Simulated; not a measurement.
# Si, 4 atoms: a single-point run with electron transmission on CPU cores

The task is the ground state of Si in a cell of 4 atoms at the typed geometry, followed by electron transmission. How long does it take, and what comes out?

Computed with a development build (DFT, PBE, all-electron, task scf, unless a step's input says otherwise).

**1. The starting structure**

Symmetry: Fd-3m, No. 227, cubic system. The conventional cell has a = 5.430 Å, b = 5.430 Å, c = 5.430 Å, α = 90.00°, β = 90.00°, γ = 90.00°. Around Si (site symmetry -43m) lie 4 Si at 2.35 Å.

The input asks for a charge of -0.000800515 e on the cell.

Coordinates:

```cif
data_structure
_symmetry_space_group_name_H-M 'Fd-3m:1'
_symmetry_Int_Tables_number 227
_cell_length_a 5.4300
_cell_length_b 5.4300
_cell_length_c 5.4300
_cell_angle_alpha 90.000
_cell_angle_beta 90.000
_cell_angle_gamma 90.000
_cell_volume 160.10
loop_
_atom_site_label
_atom_site_type_symbol
_atom_site_symmetry_multiplicity
_atom_site_Wyckoff_symbol
_atom_site_fract_x
_atom_site_fract_y
_atom_site_fract_z
_atom_site_occupancy
Si1 Si 8 a 0.00000 0.00000 0.00000 1
```

**2. The run**

File input.yaml:

```yaml
total_charge: -0.000800515
crystal:
  lattice:
    - [3.839589821843, 0, 0]
    - [0, 3.839589821843, 0]
    - [0, 0, 5.43]
  atoms:
    - { symbol: Si, position: [0, 0, 0.125] }
    - { symbol: Si, position: [0.5, 0, 0.375] }
    - { symbol: Si, position: [0.5, 0.5, 0.625] }
    - { symbol: Si, position: [0, 0.5, 0.875] }
kpoints:
  mp_grid: { grid: [6, 6, 6], shift: [0, 0, 0] }
hamiltonian:
  xc: pbe
  dispersion: none
  pseudopotentials: { kind: all_electron }
magnetization:
  spin_polarized: false
scf:
  occupations: { method: fermi_dirac, width: 0.1 }
output:
  transmission: { kmesh: [12, 12] }
```

Launch:

```bash
$ dft run input.yaml --threads 8 --backend cpu --max-ram 24GiB --events-out ev
```

Output is read from the event file ev (JSON lines; wall_s counts from the launch). Shown abridged and rounded, without the events on hardware, phases and memory, routine notices, empty fields, tables of k points and occupations, and bookkeeping fields. The stream was stored slimmed: long arrays are kept only as their count, sum of squares and largest size, and of events that repeat many times not all were kept.

ev (excerpt; [...] marks lines left out):

```text
{"event":"step_started","wall_s":0.003,"data":{"kind":"scf"}}
{"event":"scf_started","wall_s":0.603,"data":{"index":0,"role":"production"}}
{"event":"scf_iter","wall_s":8.208,"data":{"iter":1,"output_side_evaluated":false,"harris_foulkes_ev":-31569.368821,"e_count_term_ev":0.0,"delta":0.04904,"dr2_ev":1.544621,"dr2_onsite_ev":0.007685,"dr2_onsite_gated":true,"ethr_ev":0.0031,"mixer_reset":false}}
[...]
{"event":"transmission/step","wall_s":130.217,"data":{"before":0,"done":0,"total":252}}
{"event":"transmission/step","wall_s":5601.585,"data":{"before":243,"done":252,"total":252}}
{"event":"finished","wall_s":5609.046,"data":{"n_iterations":7,"converged":true,"free_energy_ev":-31569.040593,"memory":{"peak_rss_gib":12.409058}}}
{"event":"step_finished","wall_s":5609.261,"data":{"kind":"scf"}}
```

Run time: 1.6 h. Hardware: 8 threads of Arm Neoverse V2 (Grace), shared host; peak memory 12 GiB. 

**3. What the events give**

Residual in the first SCF:

pass, log10 dr2 and a bar:
```
        1        0.2 ##############################
        2       -0.2 #############################
        3       -2.2 ######################
        4       -3.2 ###################
        5       -5.0 #############
        6       -6.3 ########
        7       -8.8
```

The clock, by part of the run:

```csv
stage,seconds,share (%)
start-up,0.6,0
first SCF,32,1
all after it,5600,99
```

**4. Outcome**

```
                      quantity                                                      value
time per pass of the first SCF                                                      4.6 s
                   free energy                        -31569.0406 eV (-7892.2601 eV/atom)
          electrons solved for                                                         56
             SCF passes in all                                                          7
                     wall time  1.6 h (8 threads of Arm Neoverse V2 (Grace), shared host)
```

**Reading.** The largest share of the engine's clock (99 %) was the work after the first SCF (electron transmission).
